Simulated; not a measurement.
# Al3Pd: one candidate structure

Where does Al3Pd go from the start given, AlF3 type (R-3c, No. 167)?

Method: DFT PBE, scalar-relativistic, plane waves, PAW.

## 1. The structure to begin with

The structure is trigonal, space group R-3c (No. 167). The conventional cell has a = 5.611 Å, b = 5.611 Å, c = 14.163 Å, α = 90.00°, β = 90.00°, γ = 120.00°. Al (site symmetry 2) has 2 Pd at 2.04 Å as nearest neighbours. Pd (site symmetry -3) has 6 Al at 2.04 Å as nearest neighbours.

Coordinates:

```
CELL_PARAMETERS angstrom
2.80533 1.61966 4.72104
-2.80533 1.61966 4.72104
0.00000 -3.23932 4.72104
ATOMIC_POSITIONS crystal
Al 0.17750 0.32250 0.75000
Al 0.75000 0.17750 0.32250
Al 0.32250 0.75000 0.17750
Al 0.82250 0.67750 0.25000
Al 0.25000 0.82250 0.67750
Al 0.67750 0.25000 0.82250
Pd 0.50000 0.50000 0.50000
Pd 0.00000 0.00000 0.00000
```

## 2. A first look at the start

File input.yaml:

```yaml
crystal:
  lattice:
    - [2.8053297639, 1.6196578943, 4.7210440993]
    - [-2.8053297639, 1.6196578943, 4.7210440993]
    - [0.0, -3.2393157886, 4.7210440993]
  atoms:
    - { symbol: Al, position: [0.1775, 0.3225, 0.75] }
    - { symbol: Al, position: [0.75, 0.1775, 0.3225] }
    - { symbol: Al, position: [0.3225, 0.75, 0.1775] }
    - { symbol: Al, position: [0.8225, 0.6775, 0.25] }
    - { symbol: Al, position: [0.25, 0.8225, 0.6775] }
    - { symbol: Al, position: [0.6775, 0.25, 0.8225] }
    - { symbol: Pd, position: [0.5, 0.5, 0.5] }
    - { symbol: Pd, position: [0.0, 0.0, 0.0] }
basis:
  ecutwfc: 420
kpoints:
  mp_grid: { grid: [6, 6, 6] }
hamiltonian:
  xc: pbe
scf:
  occupations: { method: gaussian, width: 0.1 }
  lower_state_search: "off"
output:
  forces: true
  stress: true
  eigenvalues: true
```

Started as:

```
$ dft run input.yaml --threads 1 --pin off --max-ram 2560MiB --backend cpu --events-out ev --progress --plain --runs-dir out
```

What it wrote, cut to the lines that bear on the results:

```text
Warning: RAYON_NUM_THREADS=1 ignored (pool sized by the plan → 1); use --threads N
[...]
Pseudopotentials: kind: paw
Pseudopotential: Al, paw, valence charge 3, recommended cutoff 420 eV (normal), Al.paw
Pseudopotential: Pd, paw, valence charge 18, recommended cutoff 420 eV (normal), Pd.paw
Functional definition: PBE
[...]
Crystal: 8 atoms, lattice volume = 128.705 Å³
Basis set: ecut = 420 eV, 2523 PW (Γ), exchange–correlation on 80×80×80 points (8 copies of the dense FFT grid, shifted against one another)
Bands: 35, of which v1, the nominal top of the filled ones, is band 27 counted from 1 (26 counted from 0)
Symmetry: 12 space group operations
Space group: R-3c (ITA 167), of the structure as read, at distance tolerance 5.0e-5 Å
[...]
Entropy (-TS):   -0.012775 eV (-1.597 meV/atom)
Fermi energy:    11.081767 eV
[...]
--- Forces (eV/Å), atoms counted from 1 ---
  atom   1  Al    -2.43589415     0.00000000    -0.00000000
  atom   2  Al     1.21794707    -2.10954621     0.00000000
  atom   3  Al     1.21794707     2.10954621     0.00000000
  atom   4  Al     2.43589415    -0.00000000     0.00000000
  atom   5  Al    -1.21794707     2.10954621    -0.00000000
  atom   6  Al    -1.21794707    -2.10954621    -0.00000000
  atom   7  Pd     0.00000000    -0.00000000     0.00000000
  atom   8  Pd    -0.00000000     0.00000000    -0.00000000
[...]
--- Stress (GPa, compression-positive) ---
       73.323729       0.000000       0.000000
       -0.000000      73.323729       0.000000
        0.000000       0.000000      74.563779
  P = ⅓ Tr σ = 73.7371 GPa (737.371 kbar)
--- Band table (eV; the first three rows and the last of 32) ---
[...]
```

Wall time 6.1 s (1 thread of Arm Neoverse V2, shared host); peak memory 0.41 GiB.

From the probe: pressure 73.7 GPa, largest force 2.44 eV/Å, gap on this mesh none (metal). With stress or forces this large, a rough relaxation on a coarse mesh goes ahead of the careful one.

[end of part 1 of 3]
